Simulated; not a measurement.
# FGeH5SSi: rigid scan of one bond length

How does the energy of FGeH5SSi change as one bond is stretched? Wanted for FGeH5SSi: a rigid scan of one bond length.

All numbers are computed with the Python package of the program. Level of theory: Hartree-Fock/def2-SVP.

## Step 1: The structure

Bond lengths: F1–Si2 1.717 Å, Si2–S3 2.119 Å, Si2–Ge4 2.257 Å, Si2–H5 1.469 Å, S3–H6 1.407 Å, Ge4–H7 1.534 Å, Ge4–H8 1.575 Å, Ge4–H9 1.620 Å. Angles: F1–Si2–S3 108.4°, F1–Si2–Ge4 108.6°, F1–Si2–H5 110.8°, S3–Si2–Ge4 108.3°, S3–Si2–H5 109.5°, Ge4–Si2–H5 111.2°, Si2–S3–H6 93.1°, Si2–Ge4–H7 112.3°, Si2–Ge4–H8 108.7°, Si2–Ge4–H9 110.3°, H7–Ge4–H8 109.3°, H7–Ge4–H9 109.0°, H8–Ge4–H9 107.1°.

The script holds or builds the structure itself.

## Step 2: The code

File fgeh5ssi.py:

```python
import dft as az
import numpy as np

GEOMETRY = """
F     1.08480    0.00270   -2.00870
Si    0.31360    0.74840   -0.66830
S     1.80830    1.38910    0.68960
Ge   -0.97500   -0.78800    0.36820
H    -0.48270    1.90390   -1.10170
H     2.32410    0.09030    0.85280
H    -0.17050   -2.01320    0.81920
H    -2.10850   -1.24750   -0.62470
H    -1.70560   -0.13200    1.65650
"""


def main() -> None:
    molecule = az.Crystal.molecule()
    for line in GEOMETRY.strip().splitlines():
        symbol, *xyz = line.split()
        molecule = molecule.atom(symbol, [float(v) for v in xyz])

    symbols = [site.symbol for site in molecule.cartesian_sites]
    start = np.array([site.position_ang for site in molecule.cartesian_sites])
    axis = (start[2] - start[1]) / np.linalg.norm(start[2] - start[1])
    moving = [2, 5]
    lengths, energies = [1.8, 1.95, 2.12, 2.33, 2.65, 3.18, 3.81, 4.66], []
    for length in lengths:
        xyz = start.copy()
        xyz[moving] += (length - np.linalg.norm(start[2] - start[1])) * axis
        point = az.Crystal.molecule()
        for symbol, place in zip(symbols, xyz):
            point = point.atom(symbol, place.tolist())
        setup = point.calculation()
        setup = setup.basis(gaussian="def2-SVP").functional("hf")
        summary = setup.run().report
        energies.append(summary["free_energy_ev"])
        print(f"r = {length:6.3f} A  E = {energies[-1]:.5f} eV  <S^2> = {abs(summary['mean_field']['state']['spin_squared']):.3f}")

    print("energy above the lowest point (eV):", [round(e - min(energies), 3) for e in energies])


if __name__ == "__main__":
    main()
```

## Step 3: What the engine is handed

The engine receives this input (first run):

```yaml
crystal:
  periodic: [false, false, false]
  atoms:
    - { symbol: F, position_ang: [1.0848, 0.0027, -2.0087] }
    - { symbol: Si, position_ang: [0.3136, 0.7484, -0.6683] }
    - { symbol: S, position_ang: [1.583516315501545, 1.2927469481112197, 0.48538927866431264] }
    - { symbol: Ge, position_ang: [-0.975, -0.788, 0.3682] }
    - { symbol: H, position_ang: [-0.4827, 1.9039, -1.1017] }
    - { symbol: H, position_ang: [2.0993163155015453, -0.006053051888780386, 0.6485892786643126] }
    - { symbol: H, position_ang: [-0.1705, -2.0132, 0.8192] }
    - { symbol: H, position_ang: [-2.1085, -1.2475, -0.6247] }
    - { symbol: H, position_ang: [-1.7056, -0.132, 1.6565] }
basis:
  gaussian:
    orbitals: def2-SVP
hamiltonian:
  xc: hf
```

## Step 4: The run

Launch:

```
$ python fgeh5ssi.py
```

Output:

```text
r =  1.800 A  E = -77923.13947 eV  <S^2> = 0.000
r =  1.950 A  E = -77924.41078 eV  <S^2> = 0.000
r =  2.120 A  E = -77924.83788 eV  <S^2> = 0.000
r =  2.330 A  E = -77924.61560 eV  <S^2> = 0.000
r =  2.650 A  E = -77923.68434 eV  <S^2> = 0.000
r =  3.180 A  E = -77921.97878 eV  <S^2> = 0.000
r =  3.810 A  E = -77920.33334 eV  <S^2> = 0.000
r =  4.660 A  E = -77918.86084 eV  <S^2> = 0.000
energy above the lowest point (eV): [1.698, 0.427, 0.0, 0.222, 1.154, 2.859, 4.505, 5.977]
```

Wall time 28 s (1 thread of Intel Xeon Platinum 8259CL at 2.50GHz (Skylake/Cascade Lake), shared host); peak memory 0.3 GiB.

## Step 5: What changed from run to run

The engine's inputs for some of the other runs:

Run 2, against run 1:

```diff
@@ -6 +6 @@
-    - { symbol: S, position_ang: [1.583516315501545, 1.2927469481112197, 0.48538927866431264] }
+    - { symbol: S, position_ang: [1.6893426751266738, 1.3381091937871545, 0.5815300518863387] }
@@ -9 +9 @@
-    - { symbol: H, position_ang: [2.0993163155015453, -0.006053051888780386, 0.6485892786643126] }
+    - { symbol: H, position_ang: [2.205142675126674, 0.03930919378715455, 0.7447300518863387] }
```

Run 3, against run 1:

```diff
@@ -6 +6 @@
-    - { symbol: S, position_ang: [1.583516315501545, 1.2927469481112197, 0.48538927866431264] }
+    - { symbol: S, position_ang: [1.8092792160351532, 1.3895197388865475, 0.6904895948713016] }
@@ -9 +9 @@
-    - { symbol: H, position_ang: [2.0993163155015453, -0.006053051888780386, 0.6485892786643126] }
+    - { symbol: H, position_ang: [2.325079216035153, 0.09071973888654755, 0.8536895948713016] }
```

Run 8, against run 1:

```diff
@@ -6 +6 @@
-    - { symbol: S, position_ang: [1.583516315501545, 1.2927469481112197, 0.48538927866431264] }
+    - { symbol: S, position_ang: [3.6012722390206666, 2.157653765665713, 2.3184733547642757] }
@@ -9 +9 @@
-    - { symbol: H, position_ang: [2.0993163155015453, -0.006053051888780386, 0.6485892786643126] }
+    - { symbol: H, position_ang: [4.117072239020667, 0.858853765665713, 2.481673354764276] }
```

## Step 6: What each run gave

The 8 runs, in the order started:

```tsv
run	distance (Å)	energy from run 3 (eV)	SCF cycles	CPU time (s)
1	1.80	1.6984	11	2.8
2	1.95	0.4271	11	2.4
3	2.12	0.0000	11	3.5
4	2.33	0.2223	11	3.6
5	2.65	1.1535	11	2.6
6	3.18	2.8591	12	2.8
7	3.81	4.5045	30	3.8
8	4.66	5.9770	57	5.6
```

## Step 7: Results

| quantity | value |
| --- | --- |
| runs compared | 8 |
| range of energy | 5.977 eV |
| lowest point, distance (Å) | 2.12 |

The curve has its lowest point inside the range, at 2.12. The ends stand 1.7 and 5.98 eV above it. The rest of the molecule is held rigid at a force-field or estimated start geometry, and the basis set is modest; single-reference methods fail as a bond breaks. The orbitals are restricted, so S² is zero by construction. Toward dissociation an unrestricted state can lie under the restricted one, by tenths of an eV for polar bonds under a functional and by 1 to 2 eV or more for others.
